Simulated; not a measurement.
# Fe, 3 atoms: a single-point run on a GPU

The task is the ground state of Fe in a cell of 3 atoms at the typed geometry. How long does it take, and what comes out?

Program: development build. Level of theory: DFT, PBE, PAW, task scf. These are calculated values, not measurements.

## (1) The starting structure

Symmetry: P4/mmm, No. 123, tetragonal system. The conventional cell has a = 2.866 Å, b = 2.866 Å, c = 13.866 Å, α = 90.00°, β = 90.00°, γ = 90.00°. Around Fe (site symmetry 4mm) lie 4 Fe at 2.48 Å. Fe (site symmetry 4/mmm) is surrounded by 8 Fe at 2.48 Å.

Structure file:

```
CELL_PARAMETERS angstrom
2.86600 0.00000 0.00000
0.00000 2.86600 0.00000
0.00000 0.00000 13.86600
ATOMIC_POSITIONS crystal
Fe 0.00000 0.00000 0.39665
Fe 0.50000 0.50000 0.50000
Fe 0.00000 0.00000 0.60335
```

## (2) The run

input.yaml

```yaml
crystal:
  lattice:
    - [2.866, 0, 0]
    - [0, 2.866, 0]
    - [0, 0, 13.866]
  atoms:
    - { symbol: Fe, position: [0.0, 0.0, 0.39665369] }
    - { symbol: Fe, position: [0.5, 0.5, 0.5] }
    - { symbol: Fe, position: [0.0, 0.0, 0.60334631] }
kpoints:
  mp_grid: { grid: [8, 8, 1], shift: [0, 0, 0] }
hamiltonian:
  xc: pbe
  dispersion: none
  pseudopotentials: { kind: paw }
magnetization:
  spin_polarized: true
scf:
  occupations: { method: fermi_dirac, width: "0.1 eV" }
```

Started as:

```console
$ dft run input.yaml --threads 8 --max-ram 8GiB --events-out ev
```

Output is read from the event file ev (JSON lines; wall_s counts from the launch). Shown abridged and rounded, without the events on hardware, phases and memory, routine notices, empty fields, tables of k points and occupations, and bookkeeping fields. Long arrays show their count and first entries.

ev:

```text
{"event":"step_started","wall_s":0.014,"data":{"kind":"scf"}}
{"event":"notice","wall_s":0.214,"data":{"kind":"no_starting_moments","severity":"warning","detail":"this spin-polarised run has no starting moment large enough to seed its density, and nothing else in its deck makes the two spin channels differ, so an SCF from that start keeps the magnetisation at zero at every iteration, unless a state found ahead of a linear-response series gives it moments (lr_reference_state). Behind a single point's SCF or a chain's scf step, and behind the single point that a walk or a batch  [...]"}}
{"event":"scf_started","wall_s":0.241,"data":{"index":0,"role":"production"}}
{"event":"setup","wall_s":0.272,"data":{"n_atoms":3,"n_el":48.0,"n_k":15,"n_k_mesh":64,"folded_by_time_reversal":false,"n_antiunitary_ops":0,"initial_density":"atomic_superposition","n_pw_gamma":6377,"n_alloc":2,"k_batch":15,"species":[{"symbol":"Fe","nonlocal_form":{"tabulated_projectors":{"radial_projectors":[{"l":0,"count":3},{"l":1,"count":3},{"l":2,"count":3},{"l":3,"count":2}]}}}],"paw_one_centre_angular_grids":[{"symbol":"Fe","lebedev_points":590}],"projector_cells":{"n_cells":1,"n_pools":1,"resident_cells":1,"residency":"resident"},"max_iter":100,"dr2_threshold_ev":1e-07,"energy_gate_ev":0.0001,"density_gate_e_per_ang3":0.0001,"memory":{"phase":"scf loop","residency_gib":1.386592,"carriers":[{"label":"plane-wave basis","size_gib":0.01101,"class":"derived"},{"label":"ion tables","size_gib":0.02631,"class":"derived"},{"label":"hartree kernel" [...]
{"event":"scf_iter","wall_s":0.703,"data":{"iter":1,"output_side_evaluated":false,"harris_foulkes_ev":-13445.974372,"e_count_term_ev":0.0,"delta":0.03818,"dr2_ev":22.143576,"dr2_mag_ev":0.0,"dr2_mag_gated":true,"dr2_onsite_ev":0.346066,"dr2_onsite_gated":true,"dr2_pauli_tau_gated":false,"ethr_ev":0.04622,"mixer_reset":false,"mag_mub":0.0,"minority_exchange_residual_ev":0.0,"beta_mag":0.3,"m_abs_mub":0.0,"diag":{"n_sweeps_mean":2.0,"n_hpsi":3048,"n_hpsi_hi":3048,"max_res_ev":0.537624,"ethr_eff_ev":0.04622,"notcnv":0,"deferred":0,"dependent":0,"truncated":0,"double_width_solves":0,"n_k_pools":1,"n_density_pools":1,"spin_down_copied":true},"msr1":{"sigma":0.3,"beta_p":1.0},"dr2_mag_threshold_ev":4.8e-11,"dr2_mag_threshold_reading_ev":0.0,"discarded_pass":{"ethr_ev":0.1,"density_residual_energy_ev":22.185439}}}
{"event":"scf_iter","wall_s":0.817,"data":{"iter":2,"output_side_evaluated":false,"harris_foulkes_ev":-13450.242673,"e_count_term_ev":0.0,"abs_delta_harris_foulkes_plus_count_term_ev":4.268301,"delta":0.157377,"dr2_ev":142.395239,"dr2_mag_ev":0.0,"dr2_mag_gated":true,"dr2_onsite_ev":2.491087,"dr2_onsite_gated":true,"dr2_pauli_tau_gated":false,"band_drift_ev":1.905957,"ethr_ev":0.04613,"mixer_reset":false,"mag_mub":0.0,"minority_exchange_residual_ev":0.0,"m_abs_mub":0.0,"diag":{"n_sweeps_mean":3.4,"n_hpsi":934,"n_hpsi_hi":934,"max_res_ev":1.113512,"ethr_eff_ev":0.04613,"notcnv":0,"deferred":0,"dependent":0,"truncated":0,"double_width_solves":0,"n_k_pools":1,"n_density_pools":1,"spin_down_copied":true},"realised_step":{"norm":7265.235553,"residual_ratio":2.53818,"backtrack":"retreat","retreat_fraction":0.248151},"msr1":{"sigma":0.3,"beta_p":1.0},"dr2 [...]
[... 12 lines left out ...]
{"event":"scf_iter","wall_s":3.158,"data":{"iter":17,"free_energy_ev":-13443.708242,"output_side_evaluated":true,"harris_foulkes_ev":-13443.708242,"e_count_term_ev":0.0,"abs_delta_harris_foulkes_plus_count_term_ev":9.661e-09,"delta":8.436e-07,"dr2_ev":6.535e-09,"dr2_mag_ev":0.0,"dr2_mag_gated":true,"dr2_onsite_ev":4.486e-10,"dr2_onsite_gated":true,"dr2_pauli_tau_gated":false,"band_drift_ev":0.0001574,"ethr_ev":3.676e-10,"mixer_reset":false,"mag_mub":0.0,"minority_exchange_residual_ev":0.0,"m_abs_mub":0.0,"diag":{"n_sweeps_mean":2.266667,"n_hpsi":859,"n_hpsi_hi":859,"max_res_ev":0.04278,"ethr_eff_ev":3.676e-10,"notcnv":0,"deferred":0,"dependent":0,"truncated":0,"double_width_solves":0,"n_k_pools":1,"n_density_pools":1,"spin_down_copied":true},"dr2_mag_threshold_ev":4.8e-11,"dr2_mag_threshold_reading_ev":0.0}}
{"event":"scf_done","wall_s":3.158,"data":{"n_iterations":17,"n_hpsi":20669,"n_hpsi_bands":1692,"free_energy_ev":-13443.708242,"lagrangian_ev":-13443.708242,"components":{"e_band":-1382.541151,"e_kinetic":1775.03322,"e_local":-36816.751746,"e_nonlocal":1508.174386,"e_hartree":16484.528528,"e_xc":-441.932144,"e_vxc":-570.151729,"e_exx":0.0,"e_hubbard":0.0,"e_vhub":0.0,"e_paw":-3747.392709,"e_vpaw":-247.914895,"e_augmentation_tail":5.06e-05,"e_vtau":0.0,"e_constraint_dc":0.0,"e_ewald":7795.082656,"e_disp":0.0,"e_smearing":-0.450485,"e_veff_alias":-6.003e-11,"e_penalty":0.0},"n_electrons":48.0,"spin_occupation_sums":[24.0,24.0],"spin_contamination":0.0,"fermi_energy_ev":2.671645,"magnetization_mub":0.0,"absolute_magnetization_mub":0.0,"site_moments_mub":[0.0,0.0,0.0],"missing_band_search":"by_band_table","greatest_one_centre_occupation":{"electrons":0 [...]
{"event":"search_point","wall_s":7.325,"data":{"stage":1,"point":0,"moves_unweighed_paw":false,"sign":0,"displacement_energy_ev":0.0,"free_energy_change_ev":2.346e-10,"n_hpsi":1760}}
{"event":"search_point","wall_s":7.709,"data":{"stage":1,"point":1,"moves_unweighed_paw":false,"sign":1,"displacement_energy_ev":0.0004,"free_energy_change_ev":-0.0006128,"n_hpsi":3675}}
{"event":"search_point","wall_s":8.093,"data":{"stage":1,"point":2,"moves_unweighed_paw":false,"sign":1,"displacement_energy_ev":0.0016,"free_energy_change_ev":-0.002446,"n_hpsi":3685}}
[... left out: 4 search_point ...]
{"event":"search_point","wall_s":10.742,"data":{"stage":1,"point":7,"moves_unweighed_paw":false,"sign":1,"displacement_energy_ev":1.6384,"free_energy_change_ev":-0.703451,"n_hpsi":5428}}
{"event":"search_point","wall_s":11.461,"data":{"stage":1,"point":8,"moves_unweighed_paw":false,"sign":1,"displacement_energy_ev":6.5536,"free_energy_change_ev":-0.543717,"n_hpsi":5781}}
{"event":"scf_started","wall_s":11.465,"data":{"index":1,"role":"production"}}
[... left out: 1 setup, 32 scf_iter ...]
{"event":"scf_done","wall_s":19.532,"data":{"n_iterations":32,"n_hpsi":74247,"n_hpsi_bands":3782,"free_energy_ev":-13445.99463,"lagrangian_ev":-13445.99463,"components":{"e_band":-1372.077174,"e_kinetic":1780.217901,"e_local":-36834.567444,"e_nonlocal":1510.179342,"e_hartree":16497.518614,"e_xc":-444.607712,"e_vxc":-573.661341,"e_exx":0.0,"e_hubbard":0.0,"e_vhub":0.0,"e_paw":-3749.695807,"e_vpaw":-249.271302,"e_augmentation_tail":5.068e-05,"e_vtau":0.0,"e_constraint_dc":0.0,"e_ewald":7795.082656,"e_disp":0.0,"e_smearing":-0.122231,"e_veff_alias":-1.182e-10,"e_penalty":0.0},"n_electrons":48.0,"spin_occupation_sums":[28.196235,19.803765],"spin_contamination":0.149254,"fermi_energy_ev":3.32145,"magnetization_mub":8.39247,"absolute_magnetization_mub":8.718864,"site_moments_mub":[2.939424,2.346958,2.939424],"missing_band_search":"by_band_table","greates [...]
[... left out: 2 notice ...]
{"event":"finished","wall_s":26.187,"data":{"n_pw":6377,"n_kpoints":15,"n_symmetry_ops":16,"n_electrons":48.0,"spin_occupation_sums":[28.196235,19.803765],"spin_contamination":0.149254,"fermi_energy_ev":3.32145,"magnetization_mub":8.39247,"absolute_magnetization_mub":8.718864,"site_moments_mub":[2.939424,2.346958,2.939424],"missing_band_search":"by_band_table","greatest_one_centre_occupation":{"electrons":0.996711,"limit":2.0,"site":1,"element":"Fe","l":0},"n_iterations":32,"n_hpsi":74247,"n_hpsi_bands":3782,"eigensolver":"davidson","preconditioner":"none","mixing_algorithm":"MSR1","dielectric_reading":{"verdict":"not_negative","lowest":0.550545,"residual":0.006989,"floor":0.002994,"lag":0.001689,"products":10,"max_products":20,"memory_capped":false,"own_vector_pass":{"matrix_quotient":0.550545,"pass_quotient":0.559941,"allowed_gap":0.05805,"both_s [...]
{"event":"device_alloc_peak","wall_s":26.208,"data":{"alloc_peak_gib":[2.499699]}}
{"event":"step_finished","wall_s":26.208,"data":{"kind":"scf"}}
```

It took 27 s on 1 × NVIDIA GB300 Max-Q with 8 threads of Arm Neoverse V2 (Grace), shared host; peak host memory 1.6 GiB. GPU memory at its peak: 2.5 GiB.

## (3) Read from the stream

Residual in the first SCF:

pass, log10 dr2 and a bar:
```
        1        1.3 ############################
        2        2.2 ##############################
        3        0.9 ##########################
        5        0.7 ##########################
        6        0.1 ########################
        7       -1.3 ####################
        8       -1.3 ####################
       10       -2.1 ##################
       11       -2.9 ###############
       12       -4.2 ###########
       13       -4.3 ###########
       15       -6.8 ####
       16       -6.3 #####
       17       -8.2
```

The clock, by part of the run:

```csv
stage,seconds,share (%)
start-up,0.24,1
first SCF,2.9,11
all after it,23,88
```

## (4) Outcome

```
                        quantity                                                                                 value
  time per pass of the first SCF                                                                                0.17 s
                     free energy                                                   -13445.9946 eV (-4481.9982 eV/atom)
            electrons solved for                                                                                    48
               SCF passes in all                                                                                    49
total and absolute magnetisation                                                                         8.39, 8.72 μB
                    site moments                                                                  Fe +2.35 to +2.94 μB
                       wall time  27 s (1 × NVIDIA GB300 Max-Q with 8 threads of Arm Neoverse V2 (Grace), shared host)
```

In words: Of the time up to the last event, 88 % went to the work after the first SCF. The moments add up almost wholly; this is the state that this run reached, and no search of other orders stands behind it. 
